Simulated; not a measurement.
**Be2Ge: how the settings move a single-point run**

Aim: see which settings change the result for Be2Ge, by how much, and at what cost. The cell is built on a prototype (antifluorite) and needn't be the phase found in nature.

Method: reference: DFT, PBEsol, plane waves, PAW.

5 further runs of the same task are left out: 1 for a known fault of the program, 4 that didn't finish.

**1. The starting structure**

It takes space group Fm-3m (No. 225, cubic). Conventional cell: a = 5.357 Å, b = 5.357 Å, c = 5.357 Å, α = 90.00°, β = 90.00°, γ = 90.00°. Around Ge (site symmetry m-3m) lie 8 Be at 2.32 Å. Be (site symmetry -43m) has 4 Ge at 2.32 Å as nearest neighbours.

As a file:

```
CELL_PARAMETERS angstrom
0.00000 2.67830 2.67830
2.67830 0.00000 2.67830
2.67830 2.67830 0.00000
ATOMIC_POSITIONS crystal
Ge 0.00000 0.00000 0.00000
Be 0.25000 0.25000 0.25000
Be 0.75000 0.75000 0.75000
```

**2. The reference run**

File input.yaml:

```yaml
crystal:
  lattice:
    - [0.0, 2.6783040144, 2.6783040144]
    - [2.6783040144, 0.0, 2.6783040144]
    - [2.6783040144, 2.6783040144, 0.0]
  atoms:
    - { symbol: Ge, position: [0.0, 0.0, 0.0] }
    - { symbol: Be, position: [0.25, 0.25, 0.25] }
    - { symbol: Be, position: [0.75, 0.75, 0.75] }
kpoints:
  mp_grid: { grid: [6, 6, 6] }
hamiltonian:
  xc: pbesol
scf:
  occupations: { method: fermi_dirac, width: 0.02 }
  n_extra_bands: 4
output:
  forces: true
  stress: true
  eigenvalues: true
```

The run is started by

```console
dft run input.yaml --threads 4 --pin off --max-ram 3686MiB --backend cpu --events-out ev --progress --plain --runs-dir out
```

Log:

```text
Warning: RAYON_NUM_THREADS=4 ignored (pool sized by the plan → 4); use --threads N
scf.n_extra_bands = 4 over 9 filled bands (N_el = 18.0): the run solves 13 bands
Engine: dft, x86_64-unknown-linux-gnu
Pseudopotentials: kind: paw
Pseudopotential: Ge, paw, valence charge 14, recommended cutoff 420 eV (normal), Ge.paw
Pseudopotential: Be, paw, valence charge 2, recommended cutoff 420 eV (normal), Be.paw
Functional definition: PBEsol
  exchange = pbesol_x
  correlation = pbesol_c
Crystal: 3 atoms, lattice volume = 38.425 Å³
Basis set: ecut = 420 eV, 749 PW (Γ), exchange–correlation on 54×54×54 points (8 copies of the dense FFT grid, shifted against one another)
Bands: 13, of which v1, the nominal top of the filled ones, is band 9 counted from 1 (8 counted from 0)
Symmetry: 48 space group operations
Space group: Fm-3m (ITA 225), of the structure as read, at distance tolerance 3.4e-5 Å
k-points: 16 of 216
Non-local potential: Ge, projectors of the file, l = 0: 2, l = 1: 2, l = 2: 3, l = 3: 1
Non-local potential: Be, projectors of the file, l = 0: 2, l = 1: 2, l = 2: 1
PAW form: soft (Blöchl's): semilocal exchange-correlation on the pseudo side does not see the compensation charge
PAW frozen core: Ge, regenerated for the run's functional, and the local potential with it (the file was generated under x = pbe(κ = 0.804, μ = 0.2195149727645171), c = pbe(β = 0.06672455060314922))
PAW frozen core: Be, regenerated for the run's functional, and the local potential with it (the file was generated under x = pbe(κ = 0.804, μ = 0.2195149727645171), c = pbe(β = 0.06672455060314922))
PAW one-centre angular grid: Ge, 590 points (default); XC on 64 Gauss nodes
PAW one-centre angular grid: Be, 110 points (default); XC on 64 Gauss nodes
Initial density: superposition of atomic densities (neutral atoms: chi_scale 0, normalization atom), corrected by the library's trained network
Initial wavefunctions: pseudopotential atomic-orbital guess
Functional: x = pbesol(κ = 0.804, μ = 0.12345679012345678), c = pbesol(β = 0.046)
SCF iter   1: F=—  HF=-4433.521240 eV  |F-HF|=—  |Δ(HF+E_count)|=         —  Δρ=2.51e-3  dr2=3.32e-3  ethr=1.77e-3  ⟨swp⟩=6.3  Hψ=1189  notcnv=0
preconditioner: auto → Kerker (q_TF=auto, 2.404 Å⁻¹)  [metal: Δε(μ)=0.006 eV  Ē_g=19.849 eV  σ=0.020 eV  W_gap=0.07  n_scr=14 (ndim 8)  ℏωp=25.4 eV  f_vac=0.002  D(μ)=0.69/eV (n_scr^D=0)]
SCF iter   2: F=—  HF=-4433.520652 eV  |F-HF|=—  |Δ(HF+E_count)|=   5.88e-4  Δρ=1.87e-3  dr2=1.88e-3  ethr=1.84e-5  ⟨swp⟩=1.8  Hψ=363  notcnv=0
SCF iter   3: F=—  HF=-4433.520875 eV  |F-HF|=—  |Δ(HF+E_count)|=   2.22e-4  Δρ=9.55e-4  dr2=2.49e-4  ethr=1.05e-5  ⟨swp⟩=2.0  Hψ=416  notcnv=0
SCF iter   4: F=—  HF=-4433.520763 eV  |F-HF|=—  |Δ(HF+E_count)|=   1.12e-4  Δρ=2.73e-4  dr2=4.90e-5  ethr=1.38e-6  ⟨swp⟩=2.1  Hψ=319  notcnv=0
SCF iter   5: F=—  HF=-4433.520779 eV  |F-HF|=—  |Δ(HF+E_count)|=   1.60e-5  Δρ=2.94e-4  dr2=1.36e-5  ethr=2.72e-7  ⟨swp⟩=2.0  Hψ=351  notcnv=0
SCF iter   6: F=—  HF=-4433.520773 eV  |F-HF|=—  |Δ(HF+E_count)|=   5.63e-6  Δρ=5.13e-5  dr2=4.96e-7  ethr=7.55e-8  ⟨swp⟩=2.0  Hψ=305  notcnv=0
SCF iter   7: F=-4433.520773 eV  HF=-4433.520773 eV  |F-HF|=2.60e-9  |Δ(HF+E_count)|=   2.26e-7  Δρ=3.78e-6  dr2=2.57e-9  ethr=5.56e-10  ⟨swp⟩=5.0  Hψ=947  notcnv=0
SCF 1 converged in 7 iterations: F = -4433.520773 eV  dr2 = 2.57e-9
SCF converged after 7 iterations
Free energy (F): -4433.520773 eV
Harris-Foulkes:  -4433.520773 eV  (|F-HF|=2.60e-9)
Internal energy: -4433.519997 eV  (E = F + TS)
E sigma→0 (E₀):  -4433.520385 eV
Entropy (-TS):   -0.000776 eV (-0.259 meV/atom)
Fermi energy:    9.030408 eV
--- Per-component energies (eV) ---
  E_band       = -131.092145
  E_kinetic    = 151.474447
  E_local      = -2547.695320  (includes V_loc(G=0)·N_el)
  E_nonlocal   = 429.991071
  E_hartree    = 1129.847106
  E_xc         = -113.814994
  E_vxc        = -105.964406  (∫ρ·V_xc dr)
  E_paw        = -2094.665338  (= ΣΔE_a)
  E_vpaw       = -318.589995  (= ΣTr[D̂ρ^β])
  E_aug_tail   = 0.000324  (compensation charges beyond the density's cutoff)
  E_ewald      = -1389.594291
  E_core_change = 0.936999  (= ΣΔE_core)
  E_smearing   = -0.000776  (= −TS)
  E_closure    = 0.000000  (closes the sum)
  Σ components = -4433.520773   (vs F -4433.520773, Δ=0.00e0)
--- Forces (eV/Å), atoms counted from 1 ---
  atom   1  Ge    -0.00000000    -0.00000000     0.00000000
  atom   2  Be    -0.00000000    -0.00000000     0.00000000
  atom   3  Be    -0.00000000     0.00000000     0.00000000
  max |Σ_I F_I| component: 3.70e-17 eV/Å
--- Stress (GPa, compression-positive) ---
       -1.494263       0.000000       0.000000
        0.000000      -1.494263       0.000000
        0.000000       0.000000      -1.494263
  P = ⅓ Tr σ = -1.4943 GPa (-14.943 kbar)
--- Band table (eV; the first three rows and the last of 16) ---
  k-point 0: bands = ["-15.7376", "-15.7376", "-15.7376", "-15.6898", "-15.6898", "-3.7548", "9.5834", "9.5834", "9.5834", "9.7456", "9.7456", "9.7456", "13.4237"]
  k-point 1: bands = ["-15.7360", "-15.7351", "-15.7351", "-15.6897", "-15.6897", "-3.4081", "6.2144", "8.3712", "8.3712", "10.9683", "10.9684", "11.1398", "14.5759"]
  k-point 2: bands = ["-15.7328", "-15.7306", "-15.7306", "-15.6890", "-15.6890", "-2.4356", "3.0641", "7.6121", "7.6121", "10.8691", "10.8691", "11.1989", "14.6811"]
  k-point 15: bands = ["-15.7349", "-15.7232", "-15.7173", "-15.6955", "-15.6852", "-0.6003", "2.7360", "3.8948", "4.0252", "10.8256", "11.3526", "14.3277", "15.9515"]
```

Run time: 1.2 s. Hardware: 4 threads of an x86-64 CPU, shared host; peak memory 0.32 GiB.

**3. Variant: occupations.method methfessel_paxton, occupations.width 0.05**

Edit input.yaml of step 2 so:

```diff
@@ -14,3 +14,3 @@
 scf:
-  occupations: { method: fermi_dirac, width: 0.02 }
+  occupations: { method: methfessel_paxton, width: 0.05 }
   n_extra_bands: 4
```

The run is started by

```console
dft run input.yaml --threads 4 --pin off --max-ram 3686MiB --backend cpu --events-out ev --progress --plain --runs-dir out
```

Log:

```text
Warning: RAYON_NUM_THREADS=4 ignored (pool sized by the plan → 4); use --threads N
scf.n_extra_bands = 4 over 9 filled bands (N_el = 18.0): the run solves 13 bands
[... 7 set-up lines as earlier in the session ...]
Crystal: 3 atoms, lattice volume = 38.425 Å³
Basis set: ecut = 420 eV, 749 PW (Γ), exchange–correlation on 54×54×54 points (8 copies of the dense FFT grid, shifted against one another)
Bands: 13, of which v1, the nominal top of the filled ones, is band 9 counted from 1 (8 counted from 0)
[... 2 set-up lines as earlier in the session ...]
k-points: 16 of 216
[... 10 set-up lines as earlier in the session ...]
SCF iter   1: F=—  HF=-4433.520862 eV  |F-HF|=—  |Δ(HF+E_count)|=         —  Δρ=2.52e-3  dr2=3.35e-3  ethr=1.77e-3  ⟨swp⟩=5.8  Hψ=1175  notcnv=0
preconditioner: auto → Kerker (q_TF=auto, 2.404 Å⁻¹)  [metal: Δε(μ)=0.006 eV  Ē_g=19.849 eV  σ=0.050 eV  W_gap=0.10  n_scr=14 (ndim 8)  ℏωp=25.4 eV  f_vac=0.002  D(μ)=0.93/eV (n_scr^D=8)]
SCF iter   2: F=—  HF=-4433.520274 eV  |F-HF|=—  |Δ(HF+E_count)|=   5.88e-4  S|Δr|=    0.00e0  Δρ=1.88e-3  dr2=1.89e-3  ethr=1.86e-5  ⟨swp⟩=1.1  Hψ=337  notcnv=0
SCF iter   3: F=—  HF=-4433.520497 eV  |F-HF|=—  |Δ(HF+E_count)|=   2.23e-4  S|Δr|=    0.00e0  Δρ=9.58e-4  dr2=2.48e-4  ethr=1.05e-5  ⟨swp⟩=2.8  Hψ=349  notcnv=0
SCF iter   4: F=—  HF=-4433.520383 eV  |F-HF|=—  |Δ(HF+E_count)|=   1.15e-4  S|Δr|=    0.00e0  Δρ=2.74e-4  dr2=4.85e-5  ethr=1.38e-6  ⟨swp⟩=2.1  Hψ=319  notcnv=0
SCF iter   5: F=—  HF=-4433.520399 eV  |F-HF|=—  |Δ(HF+E_count)|=   1.66e-5  S|Δr|=    0.00e0  Δρ=2.90e-4  dr2=1.33e-5  ethr=2.69e-7  ⟨swp⟩=2.0  Hψ=350  notcnv=0
SCF iter   6: F=—  HF=-4433.520394 eV  |F-HF|=—  |Δ(HF+E_count)|=   5.34e-6  S|Δr|=    0.00e0  Δρ=4.97e-5  dr2=4.76e-7  ethr=7.38e-8  ⟨swp⟩=2.0  Hψ=308  notcnv=0
SCF iter   7: F=-4433.520394 eV  HF=-4433.520394 eV  |F-HF|=3.14e-9  |Δ(HF+E_count)|=   2.11e-7  S|Δr|=    0.00e0  Δρ=3.88e-6  dr2=2.72e-9  ethr=5.56e-10  ⟨swp⟩=5.1  Hψ=949  notcnv=0
SCF 1 converged in 7 iterations: F = -4433.520394 eV  dr2 = 2.72e-9
SCF converged after 7 iterations
Stability not checked: this state was not tested for a lower state beside it, because cold or Methfessel-Paxton smearing, or corrected tetrahedra, fill the levels in a way that the test cannot read (fill_not_monotonic; see scf.lower_state_search)
Free energy (F): -4433.520394 eV
Harris-Foulkes:  -4433.520394 eV  (|F-HF|=3.14e-9)
Internal energy: -4433.520003 eV  (E = F + TS)
E sigma→0 (E₀):  -4433.520296 eV
Entropy (-TS):   -0.000390 eV (-0.130 meV/atom)
Fermi energy:    9.030442 eV
Step filling:    the computed levels leave a gap of 0.0016 eV = 0.0 smearing widths at the electron count; against every level under it full and every level over it empty, smearing changes F+E_penalty+E_count by -0.370 meV and its σ→0 estimate by -0.272 meV
--- Per-component energies (eV) ---
  E_band       = -131.092285
  E_kinetic    = 151.474451
  E_local      = -2547.694773  (includes V_loc(G=0)·N_el)
  E_nonlocal   = 429.990210
  E_hartree    = 1129.846876
  E_xc         = -113.815012
  E_vxc        = -105.964413  (∫ρ·V_xc dr)
  E_paw        = -2094.664787  (= ΣΔE_a)
  E_vpaw       = -318.589158  (= ΣTr[D̂ρ^β])
  E_aug_tail   = 0.000324  (compensation charges beyond the density's cutoff)
  E_ewald      = -1389.594291
  E_core_change = 0.936999  (= ΣΔE_core)
  E_smearing   = -0.000390  (= −TS)
  E_closure    = -0.000000  (closes the sum)
  Σ components = -4433.520394   (vs F -4433.520394, Δ=0.00e0)
--- Forces (eV/Å), atoms counted from 1 ---
  atom   1  Ge    -0.00000000     0.00000000    -0.00000000
  atom   2  Be    -0.00000000     0.00000000     0.00000000
  atom   3  Be    -0.00000000     0.00000000     0.00000000
  max |Σ_I F_I| component: 5.55e-17 eV/Å
--- Stress (GPa, compression-positive) ---
       -1.495441      -0.000000       0.000000
       -0.000000      -1.495441      -0.000000
       -0.000000       0.000000      -1.495441
  P = ⅓ Tr σ = -1.4954 GPa (-14.954 kbar)
--- Band table (eV; the first three rows and the last of 16) ---
  k-point 0: bands = ["-15.7376", "-15.7376", "-15.7376", "-15.6898", "-15.6898", "-3.7549", "9.5834", "9.5834", "9.5834", "9.7456", "9.7456", "9.7456", "13.4237"]
  k-point 1: bands = ["-15.7360", "-15.7351", "-15.7351", "-15.6897", "-15.6897", "-3.4081", "6.2144", "8.3712", "8.3712", "10.9683", "10.9683", "11.1397", "14.5759"]
  k-point 2: bands = ["-15.7328", "-15.7306", "-15.7306", "-15.6890", "-15.6890", "-2.4356", "3.0641", "7.6121", "7.6121", "10.8691", "10.8691", "11.1989", "14.6810"]
  k-point 15: bands = ["-15.7349", "-15.7232", "-15.7173", "-15.6954", "-15.6852", "-0.6003", "2.7360", "3.8948", "4.0252", "10.8255", "11.3526", "14.3276", "15.9515"]
```

It took 1.2 s on 4 threads of an x86-64 CPU, shared host; peak memory 0.32 GiB.

Changing the smearing leaves the energy as it was (0.0 meV/atom).

**4. Changing settings: occupations.method cold, occupations.width 0.001**

Edit input.yaml of step 2 so:

```diff
@@ -14,3 +14,3 @@
 scf:
-  occupations: { method: fermi_dirac, width: 0.02 }
+  occupations: { method: cold, width: 0.001 }
   n_extra_bands: 4
```

The run is started by

```console
dft run input.yaml --threads 4 --pin off --max-ram 3686MiB --backend cpu --events-out ev --progress --plain --runs-dir out
```

Log:

```text
Warning: RAYON_NUM_THREADS=4 ignored (pool sized by the plan → 4); use --threads N
scf.n_extra_bands = 4 over 9 filled bands (N_el = 18.0): the run solves 13 bands
[... 7 set-up lines as earlier in the session ...]
Crystal: 3 atoms, lattice volume = 38.425 Å³
Basis set: ecut = 420 eV, 749 PW (Γ), exchange–correlation on 54×54×54 points (8 copies of the dense FFT grid, shifted against one another)
Bands: 13, of which v1, the nominal top of the filled ones, is band 9 counted from 1 (8 counted from 0)
[... 2 set-up lines as earlier in the session ...]
k-points: 16 of 216
[... 10 set-up lines as earlier in the session ...]
SCF iter   1: F=—  HF=-4433.520526 eV  |F-HF|=—  |Δ(HF+E_count)|=         —  Δρ=2.88e-3  dr2=4.40e-3  ethr=1.77e-3  ⟨swp⟩=6.3  Hψ=1189  notcnv=0
preconditioner: auto → none  [insulator: Δε(μ)=0.006 eV  Ē_g=19.849 eV  σ=0.001 eV  W_gap=1.00  n_scr=14 (ndim 8)  ℏωp=25.4 eV  f_vac=0.002  D(μ)=-0.00/eV (n_scr^D=0)  ε∞_Penn≈2.6]
SCF iter   2: F=—  HF=-4433.519967 eV  |F-HF|=—  |Δ(HF+E_count)|=   5.83e-4  S|Δr|=   4.21e-5  Δρ=1.50e-3  dr2=1.00e-3  ethr=2.44e-5  ⟨swp⟩=2.0  Hψ=403  notcnv=0  defer=1
SCF iter   3: F=—  HF=-4433.520090 eV  |F-HF|=—  |Δ(HF+E_count)|=   1.24e-4  S|Δr|=    0.00e0  Δρ=9.22e-4  dr2=2.97e-4  ethr=5.55e-6  ⟨swp⟩=2.0  Hψ=414  notcnv=0  defer=1
SCF iter   4: F=—  HF=-4433.520014 eV  |F-HF|=—  |Δ(HF+E_count)|=   7.65e-5  S|Δr|=    0.00e0  Δρ=1.48e-4  dr2=5.24e-6  ethr=1.65e-6  ⟨swp⟩=2.7  Hψ=400  notcnv=0  defer=1
SCF iter   5: F=—  HF=-4433.520022 eV  |F-HF|=—  |Δ(HF+E_count)|=   8.32e-6  S|Δr|=    0.00e0  Δρ=4.25e-4  dr2=8.77e-5  ethr=2.91e-8  ⟨swp⟩=2.0  Hψ=414  notcnv=0  defer=1
SCF iter   6: F=—  HF=-4433.520017 eV  |F-HF|=—  |Δ(HF+E_count)|=   5.15e-6  S|Δr|=    0.00e0  Δρ=1.68e-4  dr2=1.25e-5  ethr=2.91e-8  ⟨swp⟩=2.0  Hψ=294  notcnv=0  defer=1
SCF iter   7: F=—  HF=-4433.520016 eV  |F-HF|=—  |Δ(HF+E_count)|=   8.46e-7  S|Δr|=    0.00e0  Δρ=6.07e-5  dr2=1.67e-6  ethr=2.91e-8  ⟨swp⟩=1.0  Hψ=207  notcnv=0  defer=1
SCF iter   8: F=-4433.520016 eV  HF=-4433.520016 eV  |F-HF|=5.32e-10  |Δ(HF+E_count)|=   1.23e-7  S|Δr|=    0.00e0  Δρ=2.02e-6  dr2=1.37e-9  ethr=5.56e-10  ⟨swp⟩=3.2  Hψ=704  notcnv=0
SCF 1 converged in 8 iterations: F = -4433.520016 eV  dr2 = 1.37e-9
SCF converged after 8 iterations
Stability not checked: this state was not tested for a lower state beside it, because cold or Methfessel-Paxton smearing, or corrected tetrahedra, fill the levels in a way that the test cannot read (fill_not_monotonic; see scf.lower_state_search)
Free energy (F): -4433.520016 eV
Harris-Foulkes:  -4433.520016 eV  (|F-HF|=5.32e-10)
Internal energy: -4433.520008 eV  (E = F + TS)
E sigma→0 (E₀):  -4433.520013 eV
Entropy (-TS):   -0.000007 eV (-0.002 meV/atom)
Fermi energy:    9.029410 eV
Step filling:    the computed levels leave a gap of 0.0006 eV = 0.6 smearing widths at the electron count; against every level under it full and every level over it empty, smearing changes F+E_penalty+E_count by -2.69e-3 meV and its σ→0 estimate by -2.07e-4 meV
--- Per-component energies (eV) ---
  E_band       = -131.090907
  E_kinetic    = 151.477267
  E_local      = -2547.662468  (includes V_loc(G=0)·N_el)
  E_nonlocal   = 429.949408
  E_hartree    = 1129.829871
  E_xc         = -113.815972
  E_vxc        = -105.964883  (∫ρ·V_xc dr)
  E_paw        = -2094.641146  (= ΣΔE_a)
  E_vpaw       = -318.550344  (= ΣTr[D̂ρ^β])
  E_aug_tail   = 0.000324  (compensation charges beyond the density's cutoff)
  E_ewald      = -1389.594291
  E_core_change = 0.936999  (= ΣΔE_core)
  E_smearing   = -0.000007  (= −TS)
  E_closure    = -0.000000  (closes the sum)
  Σ components = -4433.520016   (vs F -4433.520016, Δ=0.00e0)
--- Forces (eV/Å), atoms counted from 1 ---
  atom   1  Ge    -0.00000000     0.00000000     0.00000000
  atom   2  Be    -0.00000000     0.00000000    -0.00000000
  atom   3  Be    -0.00000000    -0.00000000     0.00000000
  max |Σ_I F_I| component: 3.70e-17 eV/Å
--- Stress (GPa, compression-positive) ---
       -1.553371      -0.000000      -0.000000
       -0.000000      -1.553371      -0.000000
       -0.000000      -0.000000      -1.553371
  P = ⅓ Tr σ = -1.5534 GPa (-15.534 kbar)
--- Band table (eV; the first three rows and the last of 16) ---
  k-point 0: bands = ["-15.7368", "-15.7368", "-15.7368", "-15.6888", "-15.6888", "-3.7556", "9.5827", "9.5827", "9.5827", "9.7439", "9.7439", "9.7439", "13.4229"]
  k-point 1: bands = ["-15.7352", "-15.7342", "-15.7342", "-15.6887", "-15.6887", "-3.4088", "6.2134", "8.3701", "8.3701", "10.9669", "10.9669", "11.1384", "14.5745"]
  k-point 2: bands = ["-15.7320", "-15.7297", "-15.7297", "-15.6880", "-15.6880", "-2.4363", "3.0632", "7.6110", "7.6110", "10.8677", "10.8677", "11.1976", "14.6794"]
  k-point 15: bands = ["-15.7341", "-15.7224", "-15.7165", "-15.6945", "-15.6842", "-0.6009", "2.7349", "3.8937", "4.0242", "10.8239", "11.3518", "14.3257", "15.9507"]
```

Wall time 1.1 s (4 threads of an x86-64 CPU, shared host); peak memory 0.32 GiB.

Changing the smearing leaves the energy as it was (+0.1 meV/atom). Cost: 8 SCF cycles against 7.

**5. Variant: ecutwfc 300**

Edit input.yaml of step 2 so:

```diff
@@ -20 +20,3 @@
   eigenvalues: true
+basis:
+  ecutwfc: 300
```

The run is started by

```console
dft run input.yaml --threads 4 --pin off --max-ram 3686MiB --backend cpu --events-out ev --progress --plain --runs-dir out
```

Log:

```text
Warning: basis.ecutwfc = 300 eV is below the records' recommended 420 eV, and the density's cutoff is lower with it unless basis.ecutrho_ratio is high enough to keep the records' density cutoff: compare with a run at a higher cutoff
Warning: RAYON_NUM_THREADS=4 ignored (pool sized by the plan → 4); use --threads N
scf.n_extra_bands = 4 over 9 filled bands (N_el = 18.0): the run solves 13 bands
[... 7 set-up lines as earlier in the session ...]
Crystal: 3 atoms, lattice volume = 38.425 Å³
Basis set: ecut = 300 eV, 459 PW (Γ), exchange–correlation on 48×48×48 points (8 copies of the dense FFT grid, shifted against one another)
Bands: 13, of which v1, the nominal top of the filled ones, is band 9 counted from 1 (8 counted from 0)
[... 2 set-up lines as earlier in the session ...]
k-points: 16 of 216
[... 10 set-up lines as earlier in the session ...]
SCF iter   1: F=—  HF=-4433.387634 eV  |F-HF|=—  |Δ(HF+E_count)|=         —  Δρ=2.87e-3  dr2=3.65e-3  ethr=1.77e-3  ⟨swp⟩=6.2  Hψ=1180  notcnv=0
preconditioner: auto → Kerker (q_TF=auto, 2.404 Å⁻¹)  [metal: Δε(μ)=0.010 eV  Ē_g=19.854 eV  σ=0.020 eV  W_gap=0.12  n_scr=14 (ndim 8)  ℏωp=25.4 eV  f_vac=0.003  D(μ)=0.69/eV (n_scr^D=0)]
SCF iter   2: F=—  HF=-4433.380613 eV  |F-HF|=—  |Δ(HF+E_count)|=   7.02e-3  Δρ=2.23e-3  dr2=2.31e-3  ethr=2.03e-5  ⟨swp⟩=2.0  Hψ=544  notcnv=0
SCF iter   3: F=—  HF=-4433.380732 eV  |F-HF|=—  |Δ(HF+E_count)|=   1.19e-4  Δρ=1.31e-3  dr2=8.93e-4  ethr=1.28e-5  ⟨swp⟩=1.0  Hψ=208  notcnv=0
SCF iter   4: F=—  HF=-4433.380762 eV  |F-HF|=—  |Δ(HF+E_count)|=   2.97e-5  Δρ=3.15e-4  dr2=6.82e-5  ethr=4.96e-6  ⟨swp⟩=1.5  Hψ=219  notcnv=0
SCF iter   5: F=—  HF=-4433.380747 eV  |F-HF|=—  |Δ(HF+E_count)|=   1.49e-5  Δρ=6.71e-5  dr2=2.34e-6  ethr=3.79e-7  ⟨swp⟩=2.4  Hψ=266  notcnv=0
SCF iter   6: F=-4433.380748 eV  HF=-4433.380748 eV  |F-HF|=8.35e-9  |Δ(HF+E_count)|=   7.42e-7  Δρ=7.94e-6  dr2=1.23e-8  ethr=5.56e-10  ⟨swp⟩=3.0  Hψ=842  notcnv=0
SCF 1 converged in 6 iterations: F = -4433.380748 eV  dr2 = 1.23e-8
SCF converged after 6 iterations
Free energy (F): -4433.380748 eV
Harris-Foulkes:  -4433.380748 eV  (|F-HF|=8.35e-9)
Internal energy: -4433.379974 eV  (E = F + TS)
E sigma→0 (E₀):  -4433.380361 eV
Entropy (-TS):   -0.000774 eV (-0.258 meV/atom)
Fermi energy:    9.027123 eV
--- Per-component energies (eV) ---
  E_band       = -132.948624
  E_kinetic    = 151.353556
  E_local      = -2549.386042  (includes V_loc(G=0)·N_el)
  E_nonlocal   = 433.406192
  E_hartree    = 1131.334183
  E_xc         = -113.720000
  E_vxc        = -105.849083  (∫ρ·V_xc dr)
  E_paw        = -2097.704132  (= ΣΔE_a)
  E_vpaw       = -325.138804  (= ΣTr[D̂ρ^β])
  E_aug_tail   = -0.006439  (compensation charges beyond the density's cutoff)
  E_ewald      = -1389.594291
  E_core_change = 0.936999  (= ΣΔE_core)
  E_smearing   = -0.000774  (= −TS)
  E_closure    = -0.000000  (closes the sum)
  Σ components = -4433.380748   (vs F -4433.380748, Δ=0.00e0)
--- Forces (eV/Å), atoms counted from 1 ---
  atom   1  Ge    -0.00000000     0.00000000     0.00000000
  atom   2  Be     0.00000000     0.00000000    -0.00000000
  atom   3  Be    -0.00000000    -0.00000000    -0.00000000
  max |Σ_I F_I| component: 3.24e-17 eV/Å
--- Stress (GPa, compression-positive) ---
       -1.420228       0.000000       0.000000
        0.000000      -1.420228       0.000000
        0.000000      -0.000000      -1.420228
  P = ⅓ Tr σ = -1.4202 GPa (-14.202 kbar)
--- Band table (eV; the first three rows and the last of 16) ---
  k-point 0: bands = ["-15.9201", "-15.9201", "-15.9201", "-15.8713", "-15.8713", "-3.7581", "9.5814", "9.5814", "9.5814", "9.7478", "9.7478", "9.7478", "13.4167"]
  k-point 1: bands = ["-15.9199", "-15.9165", "-15.9165", "-15.8734", "-15.8734", "-3.4101", "6.2105", "8.3692", "8.3692", "10.9717", "10.9717", "11.1404", "14.5749"]
  k-point 2: bands = ["-15.9130", "-15.9125", "-15.9125", "-15.8709", "-15.8709", "-2.4378", "3.0619", "7.6106", "7.6106", "10.8698", "10.8698", "11.1960", "14.6795"]
  k-point 15: bands = ["-15.9180", "-15.9060", "-15.9010", "-15.8815", "-15.8683", "-0.6034", "2.7333", "3.8919", "4.0220", "10.8241", "11.3502", "14.3324", "15.9510"]
```

Wall time 1.2 s (4 threads of an x86-64 CPU, shared host); peak memory 0.3 GiB.

Changing the cutoff moves the energy by +46.7 meV/atom. The lower cutoff gives the higher energy: the smaller basis describes the state less well. The log warns that the cutoff is under what these potentials recommend, so the shift is basis error.

[end of part 1 of 2]
